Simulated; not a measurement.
# MgSi12H3C20: the cost of one run

Program: an electronic-structure code. Level of theory: DFT PBE+D3(BJ), scalar-relativistic, plane waves, PAW, and further levels as typed in the inputs. These are calculated values, not measurements.

**1. The starting structure**

The structure is monoclinic, space group Cm (No. 8). Conventional cell: a = 5.335 Å, b = 9.240 Å, c = 28.790 Å, α = 90.00°, β = 90.00°, γ = 90.00°. Around H (site symmetry 1) lie 1 C at 1.10 Å. H (site symmetry m) is surrounded by 1 C at 1.10 Å. C (site symmetry 1) has 1 H at 1.10 Å as nearest neighbours. C (site symmetry m) has 1 H at 1.10 Å as nearest neighbours. Si (site symmetry 1) is surrounded by 4 C at 1.89 Å. Around Si (site symmetry m) lie 4 C at 1.89 Å. C (site symmetry 1) is surrounded by 4 Si at 1.89 Å. C (site symmetry m) is surrounded by 4 Si at 1.89 Å. Only part of the 23 independent sites is listed.

As a file:

```cif
data_structure
_symmetry_space_group_name_H-M 'Cm'
_symmetry_Int_Tables_number 8
_cell_length_a 5.3347
_cell_length_b 9.2400
_cell_length_c 28.7900
_cell_angle_alpha 90.000
_cell_angle_beta 90.000
_cell_angle_gamma 90.000
_cell_volume 1419.14
loop_
_atom_site_label
_atom_site_type_symbol
_atom_site_symmetry_multiplicity
_atom_site_Wyckoff_symbol
_atom_site_fract_x
_atom_site_fract_y
_atom_site_fract_z
_atom_site_occupancy
H1 H 4 b 0.50000 0.16667 0.26051 1
H2 H 2 a 0.50000 0.50000 0.26051 1
C1 C 4 b 0.50000 0.16667 0.29871 1
C2 C 2 a 0.50000 0.50000 0.29871 1
Si1 Si 4 b 0.33333 0.66667 0.32060 1
Si2 Si 2 a 0.33333 0.00000 0.32060 1
C3 C 4 b 0.33333 0.66667 0.38625 1
C4 C 2 a 0.33333 0.00000 0.38625 1
Si3 Si 2 a 0.66667 0.00000 0.40813 1
Si4 Si 4 b 0.66667 0.66667 0.40813 1
C5 C 2 a 0.66667 0.00000 0.47378 1
C6 C 4 b 0.66667 0.66667 0.47378 1
Si5 Si 4 b 0.50000 0.16667 0.49566 1
Si6 Si 2 a 0.50000 0.50000 0.49566 1
C7 C 4 b 0.50000 0.16667 0.56131 1
C8 C 2 a 0.50000 0.50000 0.56131 1
Si7 Si 2 a 0.66667 0.00000 0.58319 1
Si8 Si 4 b 0.66667 0.66667 0.58319 1
Mg1 Mg 2 a 0.50000 0.50000 0.65613 1
C9 C 4 b 0.16667 0.83333 0.73949 1
C10 C 4 b 0.41667 0.91667 0.73949 1
C11 C 4 b 0.66667 0.16667 0.73949 1
C12 C 4 b 0.41667 0.58333 0.73949 1
```

**2. Relaxing the atoms: MgSi12H3C20 interface cell, no spin**

Input file input.yaml:

```yaml
crystal:
  lattice:
    - [4.62, 2.6673582437, 0.0]
    - [-4.62, 2.6673582437, 0.0]
    - [0.0, 0.0, 28.79]
  atoms:
    - { symbol: H, position: [1.0, 0.6666666667, 0.2605071205] }
    - { symbol: H, position: [0.3333333333, 0.3333333333, 0.2605071205] }
    - { symbol: H, position: [0.6666666667, 0.0, 0.2605071205] }
    - { symbol: C, position: [1.0, 0.6666666667, 0.2987148315] }
    - { symbol: C, position: [0.3333333333, 0.3333333333, 0.2987148315] }
    - { symbol: C, position: [0.6666666667, 0.0, 0.2987148315] }
    - { symbol: Si, position: [0.3333333333, 1.0, 0.3205974297] }
    - { symbol: Si, position: [0.6666666667, 0.6666666667, 0.3205974297] }
    - { symbol: Si, position: [0.0, 0.3333333333, 0.3205974297] }
    - { symbol: C, position: [0.3333333333, 1.0, 0.386245224] }
    - { symbol: C, position: [0.6666666667, 0.6666666667, 0.386245224] }
    - { symbol: C, position: [0.0, 0.3333333333, 0.386245224] }
    - { symbol: Si, position: [0.3333333333, 0.6666666667, 0.4081278222] }
    - { symbol: Si, position: [0.6666666667, 0.3333333333, 0.4081278222] }
    - { symbol: Si, position: [0.0, 0.0, 0.4081278222] }
    - { symbol: C, position: [0.3333333333, 0.6666666667, 0.4737756165] }
    - { symbol: C, position: [0.6666666667, 0.3333333333, 0.4737756165] }
    - { symbol: C, position: [0.0, 0.0, 0.4737756165] }
    - { symbol: Si, position: [1.0, 0.6666666667, 0.4956582147] }
    - { symbol: Si, position: [0.3333333333, 0.3333333333, 0.4956582147] }
    - { symbol: Si, position: [0.6666666667, 0.0, 0.4956582147] }
    - { symbol: C, position: [1.0, 0.6666666667, 0.561306009] }
    - { symbol: C, position: [0.3333333333, 0.3333333333, 0.561306009] }
    - { symbol: C, position: [0.6666666667, 0.0, 0.561306009] }
    - { symbol: Si, position: [0.3333333333, 0.6666666667, 0.5831886072] }
    - { symbol: Si, position: [0.6666666667, 0.3333333333, 0.5831886072] }
    - { symbol: Si, position: [0.0, 0.0, 0.5831886072] }
    - { symbol: Mg, position: [0.6666666667, 1.0, 0.6561306009] }
    - { symbol: C, position: [0.0, 0.0, 0.7394928795] }
    - { symbol: C, position: [0.1666666667, 0.3333333333, 0.7394928795] }
    - { symbol: C, position: [0.0, 0.5, 0.7394928795] }
    - { symbol: C, position: [0.1666666667, 0.8333333333, 0.7394928795] }
    - { symbol: C, position: [0.5, 0.0, 0.7394928795] }
    - { symbol: C, position: [0.6666666667, 0.3333333333, 0.7394928795] }
    - { symbol: C, position: [0.5, 0.5, 0.7394928795] }
    - { symbol: C, position: [0.6666666667, 0.8333333333, 0.7394928795] }
scf:
  occupations: { method: gaussian, width: 0.05 }
output:
  forces: true
  stress: false
  write_density: true
  write_potential: true
  elf: true
  volumetric_format: npy
kpoints:
  mp_grid: { grid: [6, 6, 1] }
efield:
  axis: 3
  dipole_correction: true
hamiltonian:
  xc: pbe
  dispersion: d3bj
relax:
  f_tol: 0.02
  max_steps: 120
  constraints: [{ sites: [3, 4, 5, 6, 7, 8] }]
```

Command:

```sh
> dft run input.yaml --threads 4 --pin off --max-ram 11776MiB --backend cpu --events-out ev --progress --plain --runs-dir out
```

What time and memory should one allow on 4 threads of Intel Xeon Platinum 8259CL at 2.50GHz (Skylake/Cascade Lake), shared host?

About 7.5 min, with a peak of 2.4 GiB.
